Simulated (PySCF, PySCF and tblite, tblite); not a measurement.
# C₈H₈O: a path driven as rotation about a bond, and NMR exchange, part 2 of 2

PySCF and tblite. Atoms count from 0. The steps go on from the part before.

### 10 Shieldings, start: CAM-B3LYP/pcSseg-1 in chloroform

The job: settings as JSON, then the geometry in Å.

```
{"job": {"kind": "nmr", "xc": "CAM-B3LYP", "basis": "pcSseg-1", "solvent": "chloroform", "d3": false, "pop": false}, "charge": 0, "multiplicity": 1}
C      2.716604     0.034715    -0.094640
C      1.221484     0.028741    -0.045439
C      0.549970     0.334382     1.135655
C     -0.827375     0.311273     1.189201
C     -1.571482    -0.019674     0.055022
C     -3.034190    -0.038028     0.114366
O     -3.699743     0.212719     1.087876
C     -0.902180    -0.328103    -1.129106
C      0.476541    -0.303110    -1.174101
H      3.125968     0.749986     0.614670
H      3.097605    -0.953267     0.166743
H      3.073342     0.278445    -1.092537
H      1.118932     0.593523     2.016938
H     -1.355761     0.548981     2.100416
H     -3.514772    -0.312089    -0.847605
H     -1.470454    -0.584730    -2.012027
H      0.988514    -0.541736    -2.095343
```

Output:

```text
coarse grid: 14736 points
cycle   1  E = -384.4378036815  dE =  1.888e+00  |g| = 8.027e-01  |ddm| = 4.046e+00
cycle   2  E = -384.2755271874  dE =  1.623e-01  |g| = 1.281e+00  |ddm| = 2.410e+00
cycle   3  E = -384.5676928844  dE = -2.922e-01  |g| = 7.546e-02  |ddm| = 1.613e+00
cycle   4  E = -384.5689038200  dE = -1.211e-03  |g| = 4.197e-02  |ddm| = 9.900e-02
cycle   5  E = -384.5693277688  dE = -4.239e-04  |g| = 9.437e-03  |ddm| = 5.689e-02
cycle   6  E = -384.5693490236  dE = -2.125e-05  |g| = 3.816e-03  |ddm| = 1.384e-02
cycle   7  E = -384.5693539275  dE = -4.904e-06  |g| = 1.232e-03  |ddm| = 6.536e-03
final grid: 143848 points
cycle   8  E = -384.6545864054  dE = -3.405e-05  |g| = 4.660e-03  |ddm| = 3.363e-02
cycle   9  E = -384.6545862378  dE =  1.676e-07  |g| = 5.217e-03  |ddm| = 9.666e-03
cycle  10  E = -384.6545917307  dE = -5.493e-06  |g| = 9.983e-04  |ddm| = 5.569e-03
cycle  11  E = -384.6545919076  dE = -1.769e-07  |g| = 1.969e-04  |ddm| = 8.916e-04
cycle  12  E = -384.6545919171  dE = -9.440e-09  |g| = 1.023e-04  |ddm| = 3.652e-04
cycle  13  E = -384.6545919200  dE = -2.977e-09  |g| = 2.268e-05  |ddm| = 1.269e-04
cycle  14  E = -384.6545919203  dE = -2.826e-10  |g| = 1.139e-05  |ddm| = 6.372e-05
converged SCF energy = -384.6545919203

GIAO shielding tensors (ppm)
atom      isotropic    diamagn.    paramagn.     s11        s22        s33       span
  0 C      161.418     243.399     -81.981    140.776    155.603    187.875     47.099
  1 C       26.224     262.057    -235.833    -83.637    -11.933    174.242    257.879
  2 C       46.982     253.135    -206.153    -61.005     38.338    163.613    224.619
  3 C       47.405     252.439    -205.034    -63.892     21.258    184.849    248.741
  4 C       42.947     263.759    -220.812    -46.609      9.183    166.267    212.876
  5 C      -18.789     240.982    -259.771   -102.122    -37.165     82.920    185.042
  6 O     -282.127     400.885    -683.012   -858.427   -371.227    383.274   1241.702
  7 C       39.815     252.447    -212.632    -67.661     13.747    173.360    241.021
  8 C       47.185     252.695    -205.511    -61.140     39.232    163.462    224.602
  9 H       29.235      28.367       0.867     24.188     28.792     34.724     10.536
 10 H       28.882      27.389       1.492     25.821     26.062     34.762      8.941
 11 H       29.228      28.340       0.888     24.191     28.792     34.703     10.512
 12 H       23.962      33.077      -9.116     20.058     23.365     28.463      8.405
 13 H       23.279      32.980      -9.700     19.153     23.517     27.168      8.015
 14 H       21.707      26.923      -5.216     18.781     21.929     24.411      5.630
 15 H       23.714      32.588      -8.874     21.131     23.556     26.454      5.323
 16 H       23.961      32.858      -8.897     20.308     23.239     28.336      8.027
```

Run time: 19 s. Hardware: 1 thread of AMD EPYC 9R45, shared host; peak memory 1.1 GiB.

In short: HOMO -8.52 eV, LUMO -0.63 eV; dipole 4.80 D.

### 11 Single-point energy, saddle of leg 1: CAM-B3LYP/pcSseg-1 in chloroform

The job: settings as JSON, then the geometry in Å.

```
{"job": {"kind": "sp", "xc": "CAM-B3LYP", "basis": "pcSseg-1", "solvent": "chloroform", "d3": false, "pop": false}, "charge": 0, "multiplicity": 1}
C      2.722976     0.031261    -0.099302
C      1.226131     0.030626    -0.046984
C      0.556550     0.220473     1.155568
C     -0.824779     0.199756     1.211944
C     -1.566224    -0.012805     0.056280
C     -3.050649    -0.044446     0.112607
O     -3.778479     0.897695    -0.022968
C     -0.905919    -0.202928    -1.151437
C      0.475660    -0.180402    -1.197275
H      3.138821     0.656863     0.686789
H      3.099667    -0.982445     0.041717
H      3.077393     0.389989    -1.062695
H      1.122653     0.390011     2.060114
H     -1.332552     0.355282     2.152506
H     -3.462642    -1.061394     0.300024
H     -1.477049    -0.361514    -2.054399
H      0.978441    -0.326023    -2.142490
```

Output:

```text
coarse grid: 14736 points
cycle   1  E = -384.4190630681  dE =  1.897e+00  |g| = 8.067e-01  |ddm| = 4.043e+00
cycle   2  E = -384.2565665686  dE =  1.625e-01  |g| = 1.288e+00  |ddm| = 1.599e+00
cycle   3  E = -384.5516205825  dE = -2.951e-01  |g| = 7.485e-02  |ddm| = 1.012e+00
cycle   4  E = -384.5527532496  dE = -1.133e-03  |g| = 4.334e-02  |ddm| = 9.640e-02
cycle   5  E = -384.5531910720  dE = -4.378e-04  |g| = 9.516e-03  |ddm| = 5.217e-02
cycle   6  E = -384.5532103366  dE = -1.926e-05  |g| = 3.755e-03  |ddm| = 1.154e-02
cycle   7  E = -384.5532142371  dE = -3.900e-06  |g| = 9.097e-04  |ddm| = 4.808e-03
final grid: 143848 points
cycle   8  E = -384.6389105442  dE = -3.345e-05  |g| = 4.465e-03  |ddm| = 3.079e-02
cycle   9  E = -384.6389107607  dE = -2.165e-07  |g| = 4.785e-03  |ddm| = 8.545e-03
cycle  10  E = -384.6389152777  dE = -4.517e-06  |g| = 9.889e-04  |ddm| = 3.913e-03
cycle  11  E = -384.6389154470  dE = -1.693e-07  |g| = 1.691e-04  |ddm| = 7.018e-04
cycle  12  E = -384.6389154523  dE = -5.322e-09  |g| = 7.586e-05  |ddm| = 2.499e-04
cycle  13  E = -384.6389154538  dE = -1.490e-09  |g| = 1.659e-05  |ddm| = 8.320e-05
cycle  14  E = -384.6389154539  dE = -7.458e-11  |g| = 4.704e-06  |ddm| = 2.071e-05
converged SCF energy = -384.6389154539
```

Run time: 8.9 s. Hardware: 1 thread of AMD EPYC 9R45, shared host; peak memory 0.78 GiB.

This run: HOMO -8.40 eV, LUMO 0.35 eV; dipole 3.90 D.

### 12 Shieldings, end: CAM-B3LYP/pcSseg-1 in chloroform

The job: settings as JSON, then the geometry in Å.

```
{"job": {"kind": "nmr", "xc": "CAM-B3LYP", "basis": "pcSseg-1", "solvent": "chloroform", "d3": false, "pop": false}, "charge": 0, "multiplicity": 1}
C      2.711804     0.036284    -0.105461
C      1.216591     0.015709    -0.058504
C      0.558386     0.024964     1.170053
C     -0.818660     0.011989     1.234456
C     -1.575626    -0.010979     0.062338
C     -3.038599    -0.024746     0.117413
O     -3.776220    -0.046997    -0.835983
C     -0.919694    -0.020745    -1.169368
C      0.458730    -0.007245    -1.224999
H      3.087725     0.967166     0.318330
H      3.121458    -0.782986     0.483543
H      3.073745    -0.050653    -1.126432
H      1.140499     0.042106     2.080356
H     -1.318998     0.018958     2.192543
H     -3.445020    -0.012224     1.150019
H     -1.515220    -0.039142    -2.069935
H      0.957357    -0.015140    -2.183498
```

Output:

```text
coarse grid: 14736 points
cycle   1  E = -384.4373969738  dE =  1.888e+00  |g| = 8.028e-01  |ddm| = 4.049e+00
cycle   2  E = -384.2749184134  dE =  1.625e-01  |g| = 1.282e+00  |ddm| = 2.417e+00
cycle   3  E = -384.5673436218  dE = -2.924e-01  |g| = 7.553e-02  |ddm| = 1.618e+00
cycle   4  E = -384.5685561421  dE = -1.213e-03  |g| = 4.202e-02  |ddm| = 9.902e-02
cycle   5  E = -384.5689812679  dE = -4.251e-04  |g| = 9.446e-03  |ddm| = 5.694e-02
cycle   6  E = -384.5690025699  dE = -2.130e-05  |g| = 3.815e-03  |ddm| = 1.383e-02
cycle   7  E = -384.5690074776  dE = -4.908e-06  |g| = 1.232e-03  |ddm| = 6.545e-03
final grid: 143848 points
cycle   8  E = -384.6545303815  dE = -3.472e-05  |g| = 4.619e-03  |ddm| = 3.320e-02
cycle   9  E = -384.6545303057  dE =  7.575e-08  |g| = 5.117e-03  |ddm| = 9.638e-03
cycle  10  E = -384.6545356202  dE = -5.315e-06  |g| = 9.969e-04  |ddm| = 5.483e-03
cycle  11  E = -384.6545357947  dE = -1.745e-07  |g| = 1.947e-04  |ddm| = 9.057e-04
cycle  12  E = -384.6545358035  dE = -8.760e-09  |g| = 9.885e-05  |ddm| = 3.421e-04
cycle  13  E = -384.6545358062  dE = -2.748e-09  |g| = 2.247e-05  |ddm| = 1.211e-04
cycle  14  E = -384.6545358065  dE = -2.549e-10  |g| = 1.087e-05  |ddm| = 5.803e-05
converged SCF energy = -384.6545358065

GIAO shielding tensors (ppm)
atom      isotropic    diamagn.    paramagn.     s11        s22        s33       span
  0 C      161.566     243.483     -81.916    141.125    155.363    188.212     47.087
  1 C       26.305     262.150    -235.844    -83.534    -11.763    174.213    257.746
  2 C       46.867     252.698    -205.832    -62.129     36.249    166.480    228.609
  3 C       40.236     252.428    -212.192    -67.387     14.501    173.593    240.980
  4 C       42.997     263.756    -220.759    -46.956      9.700    166.247    213.203
  5 C      -18.759     240.953    -259.712   -102.286    -36.901     82.909    185.195
  6 O     -282.145     400.889    -683.034   -857.847   -371.742    383.154   1241.001
  7 C       47.122     252.504    -205.382    -63.820     20.579    184.607    248.427
  8 C       47.125     253.084    -205.959    -60.302     41.304    160.374    220.676
  9 H       28.910      27.534       1.376     24.599     27.467     34.662     10.063
 10 H       28.956      27.692       1.263     24.315     27.933     34.620     10.306
 11 H       29.472      28.933       0.539     24.434     29.058     34.922     10.488
 12 H       23.921      32.776      -8.854     20.184     23.065     28.515      8.330
 13 H       23.697      32.594      -8.897     21.092     23.554     26.446      5.355
 14 H       21.708      26.912      -5.204     18.775     21.939     24.410      5.635
 15 H       23.296      32.973      -9.677     19.192     23.533     27.164      7.972
 16 H       23.996      33.129      -9.134     20.195     23.518     28.274      8.079
```

It took 20 s on 1 thread of AMD EPYC 9R45, shared host; peak memory 1.1 GiB.

This run: HOMO -8.52 eV, LUMO -0.64 eV; dipole 4.83 D.

### 13 Second level: CAM-B3LYP/pcSseg-1, IEF-PCM chloroform

The job: settings as JSON, then the geometry in Å.

```
{"job": {"smiles": "Cc1ccc(C=O)cc1", "charge": 0, "mult": 1, "motion": "rotation", "what": "aryl carbonyl or vinyl", "atoms": [4, 5], "drives": [{"terms": [["t", [3, 4, 5, 6], 0.25], ["t", [3, 4, 5, 14], 0.25], ["t", [7, 4, 5, 6], 0.25], ["t", [7, 4, 5, 14], 0.25]], "by": 180, "n": 12}], "study": "path", "level": {"kind": "nmr", "xc": "CAM-B3LYP", "basis": "pcSseg-1", "solvent": "chloroform", "wide": true, "d3": false}, "fields": [250, 300, 900], "first": 3, "seed": 304, "kind": "pathvar"}, "charge": 0, "multiplicity": 1}
C      2.716604     0.034715    -0.094640
C      1.221484     0.028741    -0.045439
C      0.549970     0.334382     1.135655
C     -0.827375     0.311273     1.189201
C     -1.571482    -0.019674     0.055022
C     -3.034190    -0.038028     0.114366
O     -3.699743     0.212719     1.087876
C     -0.902180    -0.328103    -1.129106
C      0.476541    -0.303110    -1.174101
H      3.125968     0.749986     0.614670
H      3.097605    -0.953267     0.166743
H      3.073342     0.278445    -1.092537
H      1.118932     0.593523     2.016938
H     -1.355761     0.548981     2.100416
H     -3.514772    -0.312089    -0.847605
H     -1.470454    -0.584730    -2.012027
H      0.988514    -0.541736    -2.095343
```

Output:

```text
stationary points (kcal/mol above the start)
  n  kind          group   xTB      DFT    lowest mode
  0  minimum      C1       0.00     0.00      -3.1
  1  saddle       Cs       6.06     9.84    -147.0
  2  minimum      C1       0.01     0.04     -23.6

GFN2-xTB energies: T/K, barrier G, reaction G (kcal/mol), k forward, k back (1/s)
 150.00     5.72     0.24   1.44e+04   3.23e+04
 200.00     5.78     0.32      2e+06   4.44e+06
 250.00     5.86     0.39   3.94e+07   8.68e+07
 298.15     5.94     0.47   2.73e+08   5.99e+08
 350.00     6.05     0.55   1.22e+09   2.67e+09
 400.00     6.16     0.62   3.59e+09   7.84e+09
 500.00     6.41     0.77   1.64e+10   3.58e+10

CAM-B3LYP/pcSseg-1 + D3(BJ), IEF-PCM chloroform energies: T/K, barrier G, reaction G (kcal/mol), k forward, k back (1/s)
 150.00     9.51     0.27     0.0436      0.107
 200.00     9.57     0.34        145        345
 250.00     9.65     0.42   1.92e+04   4.48e+04
 298.15     9.73     0.49   4.56e+05   1.05e+06
 350.00     9.84     0.57   5.25e+06    1.2e+07
 400.00     9.95     0.65   3.06e+07   6.91e+07
 500.00    10.20     0.80   3.63e+08   8.13e+08

CAM-B3LYP/pcSseg-1, IEF-PCM chloroform energies: T/K, barrier G, reaction G (kcal/mol), k forward, k back (1/s)
 150.00     9.50     0.27     0.0451      0.111
 200.00     9.56     0.34        149        354
 250.00     9.64     0.42   1.96e+04   4.57e+04
 298.15     9.72     0.49   4.64e+05   1.07e+06
 350.00     9.83     0.57   5.33e+06   1.21e+07
 400.00     9.94     0.65    3.1e+07      7e+07
 500.00    10.19     0.80   3.67e+08   8.21e+08
```

Run time: 1.9 min. Hardware: 1 thread of AMD EPYC 9R45, shared host; peak memory 1.1 GiB. This counts the runs that the step sums up.

Barriers by level (kcal/mol; entropies in cal/(mol K)). Zero-point and thermal terms come from xTB in every row. ΔG‡ leaves symmetry out; the rate counts one path; effective ΔG‡, where given, is the barrier that would give that rate by Eyring's equation alone:

```csv
level,ΔE‡,with zero-point,ΔH‡,ΔS‡,ΔG‡ (298 K),ΔE of reaction,k at 298 K (1/s),effective ΔG‡
GFN2-xTB,6.06,5.64,5.30,-2.1,5.94,0.01,2.7e+08,5.94
"CAM-B3LYP/pcSseg-1 + D3(BJ), IEF-PCM chloroform",9.85,9.43,9.09,-2.1,9.73,0.04,4.6e+05,9.73
"CAM-B3LYP/pcSseg-1, IEF-PCM chloroform",9.84,9.42,9.08,-2.1,9.72,0.04,4.6e+05,9.72
```

### 14 Outcome

This closing draws on all 2 parts.

| quantity | value |
| --- | --- |
| barrier (CAM-B3LYP/pcSseg-1 + D3(BJ), IEF-PCM chloroform) | ΔE‡ 9.8, ΔG‡(298 K) 9.7 kcal/mol |
| barrier (GFN2-xTB) | ΔE‡ 6.1 kcal/mol |
| rate at 298 K | 4.6e+05 s⁻¹ |
| end of the path | 0.0 kcal/mol from the start (xTB finds it level with the start) |

In words: DFT puts the top 9.8 kcal/mol above the start (xTB: 6.1); the rate from the DFT barrier is 4.6e+05 s⁻¹ at 298 K. An error of 1.4 kcal/mol changes that rate tenfold. A minimum keeps an imaginary mode.
